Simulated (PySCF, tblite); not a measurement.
**C₅H₇BClSi radical: geometry, infrared bands and EPR parameters**

Aim: predict the infrared bands and EPR parameters of C₅H₇BClSi radical (`C=C1C=C(CCl)B[SiH]1`).

Computed with tblite 0.8.0 and PySCF 2.14.0, with density-fitted response routines of our own, on a single molecule in the gas phase. Atoms count from 0, in the outputs and in this text.

## 1. The molecule as given

15 atoms, charge 0, multiplicity 2; geometry from: force field or distance geometry start.

Bonds of the start (Å): C0–C1 1.32, C1–C2 1.46, C2–C3 1.27, C3–C4 1.53, C4–Cl5 1.78, C3–B6 1.55, B6–Si7 1.94, Si7–C1 1.84, C0–H8 1.08, C0–H9 1.11, C2–H10 1.12, C4–H11 1.10, C4–H12 1.10, B6–H13 1.18, Si7–H14 1.48.

## 2. Geometry optimisation with GFN2-xTB

Job settings and geometry (Å):

```
{"job": {"kind": "relax", "xc": "GFN2-xTB", "basis": "xTB"}, "charge": 0, "multiplicity": 2}
C     -2.485000    -1.087600     0.319000
C     -1.434700    -0.343800     0.042400
C     -0.032700    -0.712200     0.235700
C      0.849200     0.193400     0.087100
C      2.341400    -0.088800     0.271300
Cl     3.214300     0.284200    -1.240200
B      0.386800     1.627300    -0.264200
Si    -1.504500     1.370000    -0.632400
H     -2.422300    -2.089100     0.724000
H     -3.477500    -0.629100     0.116000
H      0.200400    -1.776400     0.487300
H      2.732200     0.510300     1.104400
H      2.499500    -1.144900     0.525900
H      0.795800     2.577700     0.303700
H     -1.667400     1.317100    -2.101900
```

The run is started by

```sh
$ OMP_NUM_THREADS=1 python probes_run.py task.json out
```

The driver reads the jobs from task.json and runs them one after another.

The log of the run:

```text
step      E/eV     max force
  0    -588.74104    5.599
  1    -588.97235    3.487
  2    -589.14811    1.175
  3    -589.24959    1.159
  4    -589.33041    1.466
  5    -589.51169    0.783
  6    -589.54446    0.512
  7    -589.56364    0.412
  8    -589.58806    0.583
  9    -589.60665    0.504
 10    -589.62718    0.378
 11    -589.64653    0.384
 12    -589.67017    0.574
 13    -589.69632    0.596
 14    -589.71986    0.390
 15    -589.73767    0.296
 16    -589.75136    0.353
 17    -589.76327    0.339
 18    -589.77589    0.304
 19    -589.78855    0.277
 20    -589.79980    0.378
 21    -589.80949    0.386
 22    -589.82123    0.308
 23    -589.83893    0.242
 24    -589.85258    0.290
 25    -589.86481    0.318
 26    -589.87480    0.266
 27    -589.88641    0.357
 28    -589.90057    0.446
 29    -589.91386    0.364
 30    -589.92205    0.292
 31    -589.92995    0.229
 32    -589.93618    0.185
 33    -589.94090    0.173
 34    -589.94481    0.153
 35    -589.94830    0.155
 36    -589.95182    0.148
 37    -589.95597    0.150
 38    -589.96071    0.143
 39    -589.96580    0.192
 40    -589.97117    0.192
 41    -589.97633    0.158
 42    -589.98037    0.149
 43    -589.98289    0.108
 44    -589.98433    0.105
 45    -589.98532    0.091
 46    -589.98623    0.079
 47    -589.98721    0.067
 48    -589.98817    0.077
 49    -589.98887    0.061
 50    -589.98933    0.048
 51    -589.98967    0.041
 52    -589.99004    0.056
 53    -589.99032    0.066
 54    -589.99063    0.052
 55    -589.99092    0.064
 56    -589.99123    0.041
 57    -589.99149    0.039
 58    -589.99167    0.037
 59    -589.99181    0.035
 60    -589.99197    0.031
 61    -589.99219    0.037
 62    -589.99249    0.039
 63    -589.99287    0.048
 64    -589.99326    0.051
 65    -589.99359    0.046
 66    -589.99386    0.037
 67    -589.99413    0.040
 68    -589.99442    0.048
 69    -589.99473    0.041
 70    -589.99501    0.032
 71    -589.99524    0.038
 72    -589.99548    0.043
 73    -589.99575    0.052
 74    -589.99600    0.041
 75    -589.99617    0.028
 76    -589.99630    0.026
 77    -589.99644    0.035
 78    -589.99664    0.041
 79    -589.99691    0.043
 80    -589.99717    0.043
 81    -589.99741    0.038
 82    -589.99766    0.045
 83    -589.99794    0.043
 84    -589.99821    0.049
 85    -589.99839    0.032
 86    -589.99852    0.031
 87    -589.99863    0.026
 88    -589.99878    0.022
 89    -589.99888    0.024
 90    -589.99897    0.026
 91    -589.99908    0.038
 92    -589.99927    0.049
 93    -589.99956    0.052
 94    -589.99998    0.054
 95    -590.00046    0.057
 96    -590.00086    0.046
 97    -590.00110    0.049
 98    -590.00124    0.038
 99    -590.00141    0.040
100    -590.00156    0.026
101    -590.00172    0.021
102    -590.00177    0.023
103    -590.00184    0.021
104    -590.00192    0.019
105    -590.00200    0.020
106    -590.00206    0.016
107    -590.00209    0.027
108    -590.00212    0.015
109    -590.00217    0.015
110    -590.00230    0.021
111    -590.00237    0.016
112    -590.00241    0.010
113    -590.00243    0.012
114    -590.00245    0.011
115    -590.00247    0.011
116    -590.00249    0.011
117    -590.00250    0.005
```

The steps of the relaxation: (not every step is listed)

| step | energy from step 0 (eV) | largest force (eV/Å) |
| --- | --- | --- |
| 0 | 0.0000 | 5.5990 |
| 1 | -0.2313 | 3.4870 |
| 2 | -0.4071 | 1.1748 |
| 3 | -0.5086 | 1.1590 |
| 4 | -0.5894 | 1.4662 |
| 5 | -0.7707 | 0.7832 |
| 6 | -0.8034 | 0.5121 |
| 7 | -0.8226 | 0.4124 |
| 8 | -0.8470 | 0.5830 |
| 18 | -1.0349 | 0.3041 |
| 28 | -1.1595 | 0.4462 |
| 38 | -1.2197 | 0.1426 |
| 48 | -1.2471 | 0.0774 |
| 58 | -1.2506 | 0.0370 |
| 68 | -1.2534 | 0.0480 |
| 78 | -1.2556 | 0.0409 |
| 88 | -1.2577 | 0.0221 |
| 98 | -1.2602 | 0.0381 |
| 108 | -1.2611 | 0.0149 |
| 112 | -1.2614 | 0.0104 |
| 113 | -1.2614 | 0.0118 |
| 114 | -1.2614 | 0.0111 |
| 115 | -1.2614 | 0.0112 |
| 116 | -1.2614 | 0.0115 |
| 117 | -1.2615 | 0.0055 |

Distances of close pairs at the start and the end, largest changes first:

| bond | before (Å) | after (Å) | change (Å) |
| --- | --- | --- | --- |
| C2–C3 | 1.273 | 1.366 | +0.093 |
| C1–Si7 | 1.843 | 1.901 | +0.058 |
| B6–Si7 | 1.944 | 1.890 | -0.054 |
| C3–C4 | 1.530 | 1.494 | -0.036 |
| C2–H10 | 1.118 | 1.083 | -0.035 |
| C0–H9 | 1.112 | 1.078 | -0.034 |
| C4–Cl5 | 1.785 | 1.806 | +0.021 |
| C0–C1 | 1.316 | 1.334 | +0.018 |

The end geometry stands in the next job.

## 3. Harmonic vibrations with GFN2-xTB

Job settings and geometry (Å):

```
{"job": {"kind": "ir", "xc": "GFN2-xTB", "basis": "xTB"}, "charge": 0, "multiplicity": 2}
C     -2.412107    -1.233641    -0.014111
C     -1.394858    -0.373039    -0.081497
C     -0.032535    -0.701424     0.275592
C      0.914442     0.276793     0.162118
C      2.335763    -0.049754     0.486234
Cl     3.208639    -0.483442    -1.034079
B      0.470155     1.673171    -0.343130
Si    -1.381696     1.443281    -0.644016
H     -2.284044    -2.253180     0.321700
H     -3.414002    -0.951514    -0.294141
H      0.202026    -1.701308     0.618015
H      2.872163     0.803630     0.899117
H      2.434641    -0.915788     1.142424
H      1.195718     2.582911    -0.462661
H     -2.718719     1.891293    -1.053476
```

The log of the run:

```text
mode    cm-1     km/mol
  1      32.0      0.68
  2      88.1      2.31
  3     124.6      0.17
  4     215.7      3.65
  5     251.6      0.46
  6     347.4      2.80
  7     361.7      3.38
  8     390.0      6.08
  9     438.8     21.68
 10     469.3      2.53
 11     549.7     27.58
 12     604.1     37.77
 13     623.5     26.92
 14     642.2      2.12
 15     652.4     69.01
 16     703.3      0.92
 17     818.3     41.03
 18     833.4      8.13
 19     845.5      3.67
 20     892.0     21.03
 21     906.0      1.29
 22     983.0      1.44
 23     996.6      0.87
 24    1107.1      4.78
 25    1155.4     13.62
 26    1203.5      5.96
 27    1215.5     33.73
 28    1279.7     14.73
 29    1416.0      0.35
 30    1436.9      1.16
 31    1482.2     43.18
 32    1641.1      7.06
 33    2231.1    276.61
 34    2640.7    117.00
 35    2962.2     13.11
 36    2986.3      5.60
 37    3039.9     30.40
 38    3056.0     43.58
 39    3099.7     27.96
```

The strongest bands and the atoms that carry them (share of the mass-weighted mode):

| cm⁻¹ | km/mol | atoms |
| --- | --- | --- |
| 604 | 37.8 | H14 48 %, H13 17 % |
| 652 | 69.0 | Si7 31 %, C1 19 %, C0 18 % |
| 818 | 41.0 | H13 51 %, B6 23 %, Si7 11 % |
| 1216 | 33.7 | H12 43 %, H11 41 %, C4 14 % |
| 1482 | 43.2 | C3 45 %, C2 44 % |
| 2231 | 276.6 | H14 96 % |
| 2641 | 117.0 | H13 91 % |
| 3056 | 43.6 | H8 88 % |

## 4. g tensor and hyperfine couplings: B3LYP/pcH-1

Settings changed since step 3:

```diff
@@ -1,2 +1,2 @@
-{"job": {"kind": "ir", "xc": "GFN2-xTB", "basis": "xTB"}, "charge": 0, "multiplicity": 2}
+{"job": {"kind": "epr", "basis": "pcH-1"}, "charge": 0, "multiplicity": 2}
 C     -2.412107    -1.233641    -0.014111
```

With the program's defaults for keys left out, this is: UKS B3LYP, pcH-1 on B C Cl H Si, non-relativistic, mean-field spin-orbit, GIAO.

The log of the run:

```text
UKS, coarse grid
  cycle   1  E = -969.14656920  |g| = 3.73e-01
  cycle   2  E = -969.05300444  |g| = 5.22e-01
  cycle   3  E = -969.21938000  |g| = 1.39e-01
  cycle   4  E = -969.22807685  |g| = 7.05e-02
  cycle   5  E = -969.23084409  |g| = 1.61e-02
  cycle   6  E = -969.23099008  |g| = 8.36e-03
  cycle   7  E = -969.23104105  |g| = 3.16e-03
  cycle   8  E = -969.23105103  |g| = 1.50e-03
  cycle   9  E = -969.23105314  |g| = 6.92e-04
UKS, final grid
  cycle   1  E = -969.23104966  |g| = 9.82e-04
  cycle   2  E = -969.23104895  |g| = 1.64e-03
  cycle   3  E = -969.23105029  |g| = 1.87e-04
  cycle   4  E = -969.23105033  |g| = 1.15e-04
  cycle   5  E = -969.23105039  |g| = 6.72e-05
  cycle   6  E = -969.23105040  |g| = 3.16e-05
  cycle   7  E = -969.23105040  |g| = 2.37e-05
E = -969.23105040 Eh   <S^2> = 0.7577 (exact 0.7500)
g shifts (ppm)      1          2          3
  rmc          -110       -110       -110
  gc             -2         30         26
  oz_so         163       1648       2009
  total          51       1569       1925
hyperfine (MHz)  atom isotope    a_iso     a_fc   dipolar eigenvalues
    0   13C       1.16       1.16     -1.10     -0.46      1.56
    1   13C     -16.16     -16.17     -1.48      0.01      1.47
    2   13C      18.57      18.60    -19.28    -17.46     36.74
    3   13C     -15.95     -15.96     -9.08      4.29      4.79
    4   13C      -0.09      -0.09     -0.20     -0.11      0.30
    5  35Cl      -2.34      -2.32     -2.82      0.84      1.98
    6   11B      -1.58      -1.50    -11.60     -9.43     21.03
    7  29Si     -76.58     -77.24   -142.19     69.54     72.65
    8    1H      -2.68      -2.67     -1.11     -1.01      2.12
    9    1H      -1.97      -1.97     -1.26     -0.99      2.25
   10    1H     -16.28     -16.29     -9.65     -0.82     10.47
   11    1H      -2.26      -2.26     -0.93     -0.66      1.59
   12    1H      -1.25      -1.25     -1.00     -0.96      1.96
   13    1H     -13.49     -13.48     -6.78     -0.13      6.91
   14    1H     -33.21     -33.23     -8.96      2.12      6.83
```

Wall time 92 s (1 thread of Arm Neoverse V2, shared host); peak memory 1.1 GiB.

Principal g values 2.00237, 2.00389, 2.00424; g(iso) = 2.00350, against 2.00232 for a free electron.

Hyperfine couplings; where a row names several nuclei, a(iso) is their mean (it holds for fast rotation or exchange) and the dipolar term the largest among them:

| nuclei | isotope | a(iso) (MHz) | a(iso) (G, at g = 2.0023) | largest dipolar term (MHz) |
| --- | --- | --- | --- | --- |
| Si7 | 29Si | -76.6 | -27.3 | -142.2 |
| H14 | 1H | -33.2 | -11.8 | -9.0 |
| C2 | 13C | 18.6 | 6.6 | 36.7 |
| H10 | 1H | -16.3 | -5.8 | 10.5 |
| C1 | 13C | -16.2 | -5.8 | -1.5 |
| C3 | 13C | -16.0 | -5.7 | -9.1 |
| H13 | 1H | -13.5 | -4.8 | 6.9 |
| H8 | 1H | -2.7 | -1.0 | 2.1 |
| Cl5 | 35Cl | -2.3 | -0.8 | -2.8 |
| H9 | 1H | -2.0 | -0.7 | 2.2 |
| H11, H12 | 1H | -1.8 | -0.6 | 2.0 |
| B6 | 11B | -1.6 | -0.6 | 21.0 |
| C0 | 13C | 1.2 | 0.4 | 1.6 |
| C4 | 13C | -0.1 | 0.0 | 0.3 |

Mulliken spin populations:

C0 0.01; C1 -0.06; C2 0.23; C3 -0.10; C4 0.00; Cl5 0.00; B6 0.21; Si7 0.76; H8 0.00; H9 0.00; H10 -0.01; H11 0.00; H12 0.00; H13 -0.01; H14 -0.03

In first order the couplings over 0.8 MHz of 1H, 35Cl, 11B give 1472 distinct lines over 29.6 G, if the averaged nuclei exchange fast; the same motion can average rows kept apart here too.

The fields below are evaluated on a grid from the run's orbitals.

ELF in a plane through or near 12 of the atoms.

Ten even steps from '0' (0.00) to '9' (1.00):
```
0000000000000000000000000000
0000000000000000000000000000
0000000000000000000000000000
0000000000000000000110000000
0000000000003882008997100000
0000000144007996029999200000
0000000488207997029997100000
0000001588304995116775310000
0000002434636328667649994000
0000004624924858347589996000
0000014756722525535249993000
0000002311599614897100000000
0000000002434271723420000000
0000000048955383346998200000
0000000499997693049999800000
0000000699997365389999700000
0000000179982011138998200000
0000000002210000001320000000
0000000000000000000000000000
0000000000000000000000000000
```
The map spans 12.3 Å across and 10.1 Å up, centred on the molecule. Atoms in the plane (x, y in Å): C0 (2.6, 0.9), C1 (1.4, 0.2), C2 (0.1, 0.7), C3 (-1.0, -0.1), C4 (-2.3, 0.5), B6 (-0.7, -1.6), Si7 (1.2, -1.7), H8 (2.6, 2.0), H9 (3.5, 0.4), H10 (0.0, 1.8), H13 (-1.5, -2.4), H14 (2.5, -2.4).

On the surface of density 0.002 e/bohr³ the electrostatic potential runs from -0.92 V near Cl5 to 1.10 V near H14.

The spin density lies nearest to Si7 45 %; B6 18 %; C2 14 %; H14 7 %.

## 5. Results

| quantity | value |
| --- | --- |
| strongest single infrared mode (GFN2-xTB) | 2231 cm⁻¹, 277 km/mol |
| zero-point energy (GFN2-xTB) | 63.9 kcal/mol |
| g(iso) (B3LYP) | 2.00350 |
| ⟨S²⟩ | 0.758 (exact 0.75) |
| largest a(iso) (averaged by class) | 29Si on Si7, -76.6 MHz |
| potential on the surface of density 0.002 e/bohr³, 1st and 99th percentile | -0.92 V and 1.10 V |

In words: Relaxing lowered the energy by 1.261 eV in 117 steps; the close pair that moved most is C2–C3, from 1.273 to 1.366 Å. No mode is imaginary among the 39: a minimum at this level. The strongest single mode, at 2231 cm⁻¹, moves mainly H14. GFN2-xTB is a fitted tight-binding method: band positions and strengths are rough. Its intensities can rank the bands wrongly. The largest share of the spin, 0.76 e, sits on Si7. The isotropic g lies 1.2 ppt above the free-electron value. The conformer search found further structures of the same energy, which may be mirror or relabelled copies of this one.
